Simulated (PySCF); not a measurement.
# TPSSh/STO-3G run of B2AsH5 (SMILES B[AsH]B)

Aim: the vertical singlet–triplet gap of B2AsH5 at TPSSh/STO-3G, from 2 runs. The job is set up through a Python script.

Program for the calculation: PySCF 2.14.0.

## 1. The structure to begin with

B2AsH5 has 8 atoms, charge 0, and is taken as a singlet. As SMILES, `B[AsH]B`. Geometry: a GFN2-xTB relaxation, a rough one for these elements and not checked as a minimum.

Bond lengths: B1–As2 1.936 Å, As2–B3 1.937 Å, B1–H4 1.172 Å, B1–H5 1.173 Å, As2–H6 1.508 Å, B3–H7 1.171 Å, B3–H8 1.173 Å. Angles: B1–As2–B3 95.3°, B1–As2–H6 101.5°, B3–As2–H6 103.0°, As2–B1–H4 119.7°, As2–B1–H5 121.4°, As2–B3–H7 122.5°, As2–B3–H8 118.7°, H4–B1–H5 118.7°, H7–B3–H8 118.6°.

## 2. The energy at TPSSh/STO-3G

Contents of job.py:

```python
from pyscf import gto, dft

mol = gto.M(
    atom='''
B     -2.543099     0.357971    -0.951647
As    -0.487606     0.046204     2.058176
B      2.520895    -1.064880     0.295667
H     -2.935954    -1.428349    -2.202211
H     -3.554650     2.261171    -1.466144
H      0.083224     2.776405     2.639872
H      4.377173     0.139896     0.235214
H      2.540019    -3.088436    -0.608908
''',
    verbose=3,
    basis='sto-3g',
    unit='bohr',
    max_memory=1860,
)

ks = dft.RKS(mol)
ks.xc = 'tpssh'
ks.grids.level = 4
ks.conv_tol = 1e-10
ks.kernel()
if not ks.converged:
    ks = ks.newton().run(ks.mo_coeff, ks.mo_occ)

e_tot = ks.e_tot
print(f'total energy: {e_tot:.8f} hartree')
```

Run with:

```console
$ OMP_NUM_THREADS=1 python job.py
```

What it wrote:

```text
converged SCF energy = -2262.68169619868
total energy: -2262.68169620 hartree
```

It took 6.6 s on 1 thread of Arm Neoverse V2, shared host; peak memory 0.26 GiB.

## 3. The triplet at the same level

Contents of input.py:

```python
from pyscf import gto, dft

mol = gto.M(
    atom='''
B       -1.345750       0.189430      -0.503590
As      -0.258030       0.024450       1.089140
B        1.334000      -0.563510       0.156460
H       -1.553640      -0.755850      -1.165360
H       -1.881040       1.196560      -0.775850
H        0.044040       1.469210       1.396960
H        2.316300       0.074030       0.124470
H        1.344120      -1.634330      -0.322220
''',
    basis='sto-3g',
    max_memory=1860,
    verbose=3,
    spin=2,
)

mf = dft.UKS(mol, xc='tpssh')
mf.grids.level = 4
mf.conv_tol = 1e-10
mf.kernel()
if not mf.converged:
    mf = mf.newton().run(mf.mo_coeff, mf.mo_occ)

e_final = mf.e_tot
print('Final energy', e_final)
```

Run with:

```console
$ OMP_NUM_THREADS=1 python input.py
```

What it wrote:

```text
WARN: HOMO -0.217674752222579 >= LUMO -0.471211890576618

WARN: HOMO -0.011025129782082 >= LUMO -0.0745789666519355

WARN: HOMO -0.0155962131279949 >= LUMO -0.158485974111744

WARN: HOMO -0.0195969088450386 >= LUMO -0.167104725053103

WARN: HOMO -0.0296088612407549 >= LUMO -0.166767016972201

WARN: HOMO -0.029889838853048 >= LUMO -0.164438501691142

WARN: HOMO -0.0316962700639331 >= LUMO -0.164858800135083

WARN: HOMO -0.0313799379269784 >= LUMO -0.164978900072168

WARN: HOMO -0.0314162740336106 >= LUMO -0.16491295376708

WARN: HOMO -0.0314555134685273 >= LUMO -0.1649167184171

WARN: HOMO -0.0314571192602754 >= LUMO -0.16491761349684

WARN: HOMO -0.0314513351922253 >= LUMO -0.16491811258089

WARN: HOMO -0.0314530335369141 >= LUMO -0.164917727782368

WARN: HOMO -0.031452881114584 >= LUMO -0.16491778514269

WARN: HOMO -0.0314529336867746 >= LUMO -0.164917770888448

converged SCF energy = -2262.51521578095  <S^2> = 2.0045153  2S+1 = 3.0030087
Final energy -2262.515215780948
```

Wall time 15 s (1 thread of Arm Neoverse V2, shared host); peak memory 0.27 GiB.

## 4. Results

Level: TPSSh/STO-3G.

```
                                        quantity           value
                           singlet: total energy  -2262.68170 Eh
                          singlet: dipole moment          0.82 D
                            singlet: HOMO energy        -5.17 eV
                            singlet: LUMO energy         0.46 eV
                          singlet: HOMO–LUMO gap         5.63 eV
                           triplet: total energy  -2262.51522 Eh
                          triplet: dipole moment          3.31 D
     triplet: HOMO energy (highest over α and β)        -0.86 eV
                                   triplet: ⟨S²⟩           2.005
vertical energy of the triplet above the singlet        4.530 eV
```

In words: At this shape the triplet lies 4.53 eV (437 kJ/mol) above the singlet. In a minimal basis such a difference can be off by several eV, whatever the method. Mulliken charges (triplet) run from -0.08 on B3 to +0.41 on As2; they depend strongly on the basis.
